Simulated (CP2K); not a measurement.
# GFN2-xTB run of Si2NH6Cl (SMILES N[SiH]([SiH3])Cl)

Aim: the energy change on altering one bond length of Si2NH6Cl at GFN2-xTB, from 2 runs. 

The results are computed with CP2K 2026.2.

4 further runs of the same task are left out: 4 set aside as unsound or not needed.

**1. The molecule**

Si2NH6Cl: 10 atoms, total charge 0, spin state singlet. SMILES: `N[SiH]([SiH3])Cl`. The shape is that of a PBE0-D4/def2-TZVP optimisation. This is one conformer, not always the lowest.

Bond lengths: N1–Si2 1.706 Å, Si2–Si3 2.336 Å, Si2–Cl4 2.083 Å, N1–H5 1.008 Å, N1–H6 1.008 Å, Si2–H7 1.482 Å, Si3–H8 1.486 Å, Si3–H9 1.489 Å, Si3–H10 1.488 Å. Some angles: N1–Si2–Si3 109.4°, N1–Si2–Cl4 114.5°, Si3–Si2–Cl4 106.1°, N1–Si2–H7 107.1°, Si3–Si2–H7 114.7°, Cl4–Si2–H7 105.1°, Si2–N1–H5 120.5°, Si2–N1–H6 120.3°, Si2–Si3–H8 110.2°, Si2–Si3–H9 108.8°.

**2. The energy at GFN2-xTB**

The input, run.inp:

```
&FORCE_EVAL
    METHOD QS
    &DFT
        &QS
            METHOD XTB
            EPS_DEFAULT 1.0E-10
            &XTB
                GFN_TYPE TBLITE
                &TBLITE
                    METHOD GFN2
                &END
                CHECK_ATOMIC_CHARGES F
            &END
        &END
        &POISSON
            PERIODIC NONE
            POISSON_SOLVER ANALYTIC
        &END
        &SCF
            SCF_GUESS ATOMIC
            EPS_SCF 1.0E-06
            MAX_SCF 150
            ADDED_MOS 2
            &DIAGONALIZATION
                ALGORITHM STANDARD
            &END
            &MIXING
                METHOD DIRECT_P_MIXING
                ALPHA 0.4
            &END
            &SMEAR ON
                METHOD FERMI_DIRAC
                ELECTRONIC_TEMPERATURE [K] 300
            &END
        &END
        &PRINT
            &MOMENTS
                PERIODIC F
                REFERENCE COM
                MAX_MOMENT 1
            &END
            &MO ON
                ENERGIES T
                OCCUPATION_NUMBERS T
                NDIGITS 6
                &EACH
                    QS_SCF 0
                &END
                ADD_LAST NUMERIC
            &END
            &HIRSHFELD OFF
            &END
        &END
    &END
    &SUBSYS
        &CELL
            ABC 19.6 20.8 20.1
            PERIODIC NONE
        &END
        &COORD
            N     -0.500400     1.640400    -0.476600
            Si    -0.088700     0.024400    -0.834700
            Si     0.678000    -1.030800     1.103600
            Cl    -1.669600    -1.135800    -1.538400
            H     -1.066800     1.857300     0.327900
            H     -0.657600     2.302300    -1.220500
            H      0.889100     0.060000    -1.948200
            H      0.872200    -2.482600     0.855100
            H     -0.336100    -0.853800     2.179500
            H      1.962900    -0.432600     1.555400
        &END
        &TOPOLOGY
            &CENTER_COORDINATES
            &END
        &END
    &END
&END
&GLOBAL
    PROJECT run
    RUN_TYPE ENERGY
    PRINT_LEVEL MEDIUM
&END
```

The run is started by

```sh
OMP_NUM_THREADS=1 cp2k.psmp run.inp > run.out
```

Log:

```text
CP2K| version string:                                       CP2K version 2026.2
[...]
 GLOBAL| Method name                                                        CP2K
[...]
 GLOBAL| Run type                                                         ENERGY
[...]
                             - Atoms:                                         10
[...]
                             - Spherical basis functions:                     37
[...]
 Number of electrons:                                                         26
[...]
  *** SCF run converged in    21 steps ***
[...]
  Fermi energy:                                                -0.23820882180211
[...]
 TB_DIPOLE| Moment [Debye]          1.72446011       1.95522312       1.40839195
 TB_DIPOLE| Derivative [a.u.]       0.00000000       0.00000000       0.00000000
[...]
 ENERGY| Total FORCE_EVAL ( QS ) energy [hartree]            -14.037559800308349
[...]
```

It took 0.24 s on 1 thread of Arm Neoverse V2, shared host.

**3. The distorted shape**

The input, mol.inp:

```
&GLOBAL
  PROJECT_NAME mol
  RUN_TYPE ENERGY
  PRINT_LEVEL MEDIUM
&END
&FORCE_EVAL
  METHOD Quickstep
  &DFT
    CHARGE 0
    MULTIPLICITY 1
    &QS
      METHOD XTB
      EPS_DEFAULT 1.0E-10
      &XTB
        GFN_TYPE TBLITE
        &TBLITE
          METHOD GFN2
        &END
        CHECK_ATOMIC_CHARGES F
      &END
    &END
    &POISSON
      PERIODIC NONE
      POISSON_SOLVER ANALYTIC
    &END
    &SCF
      SCF_GUESS ATOMIC
      EPS_SCF 1.0E-06
      MAX_SCF 150
      ADDED_MOS 2
      &DIAGONALIZATION
        ALGORITHM STANDARD
      &END
      &MIXING
        METHOD DIRECT_P_MIXING
        ALPHA 0.4
      &END
      &SMEAR ON
        METHOD FERMI_DIRAC
        ELECTRONIC_TEMPERATURE [K] 300
      &END
    &END
    &PRINT
      &MOMENTS
        PERIODIC F
        REFERENCE COM
        MAX_MOMENT 1
      &END
      &MO ON
        ENERGIES T
        OCCUPATION_NUMBERS T
        NDIGITS 6
        &EACH
          QS_SCF 0
        &END
        ADD_LAST NUMERIC
      &END
      &HIRSHFELD OFF
      &END
    &END
  &END
  &SUBSYS
    &CELL
      ABC [angstrom] 19.6 21.5 20.1
      PERIODIC NONE
    &END
    &COORD
      N     -0.597501     2.366308    -0.352349
      Si    -0.185801     0.750308    -0.710449
      Si     0.580899    -0.304892     1.227851
      Cl    -1.766701    -0.409892    -1.414149
      H     -1.163901     2.583208     0.452151
      H     -0.754701     3.028208    -1.096249
      H      0.791999     0.785908    -1.823949
      H      0.872200    -2.482600     0.855100
      H     -0.433201    -0.127892     2.303751
      H      1.865799     0.293308     1.679651
    &END
    &TOPOLOGY
      &CENTER_COORDINATES
      &END
    &END
  &END
&END
```

The run is started by

```sh
OMP_NUM_THREADS=1 cp2k.psmp -i mol.inp > mol.out 2>&1
```

Log:

```text
CP2K| version string:                                       CP2K version 2026.2
[...]
 GLOBAL| Method name                                                        CP2K
[...]
 GLOBAL| Run type                                                         ENERGY
[...]
                             - Atoms:                                         10
[...]
                             - Spherical basis functions:                     37
[...]
 Number of electrons:                                                         26
[...]
  *** SCF run converged in    23 steps ***
[...]
  Fermi energy:                                                -0.29581143052437
[...]
 TB_DIPOLE| Moment [Debye]          1.37679768       3.93254071       1.59107205
 TB_DIPOLE| Derivative [a.u.]       0.00000000       0.00000000       0.00000000
[...]
 ENERGY| Total FORCE_EVAL ( QS ) energy [hartree]            -13.979321418354248
[...]
```

It took 0.24 s on 1 thread of Arm Neoverse V2, shared host.

**4. Results**

At GFN2-xTB:

| quantity | value |
| --- | --- |
| first shape: total energy | -14.03756 Eh |
| first shape: dipole moment (from atomic charges alone) | 2.96 D |
| first shape: HOMO energy | -10.03 eV |
| first shape: LUMO energy | -5.59 eV |
| first shape: HOMO–LUMO gap | 4.44 eV |
| first shape: dispersion energy | -18.37 kJ/mol |
| distorted shape: total energy | -13.97932 Eh |
| distorted shape: dipole moment (from atomic charges alone) | 4.46 D |
| distorted shape: HOMO energy | -10.04 eV |
| distorted shape: LUMO energy | -7.15 eV |
| distorted shape: HOMO–LUMO gap | 2.89 eV |
| distorted shape: dispersion energy | -22.30 kJ/mol |
| energy change with the Si3–H8 bond stretched from 1.486 to 2.228 Å | 1.585 eV |

In words: One bond (distorted shape) is far stretched, which a spin-restricted single reference describes badly. With the Si3–H8 bond stretched from 1.486 to 2.228 Å the energy rises by 1.58 eV (37 kcal/mol). The first shape isn't relaxed at this level, so the change isn't measured from a minimum. A restricted reference can't describe the breaking bond well at this length. The dipole (first shape) comes from point charges on the atoms alone, without atomic dipoles, so it is partial. The dipole (distorted shape) comes from point charges on the atoms alone, without atomic dipoles, so it is partial.
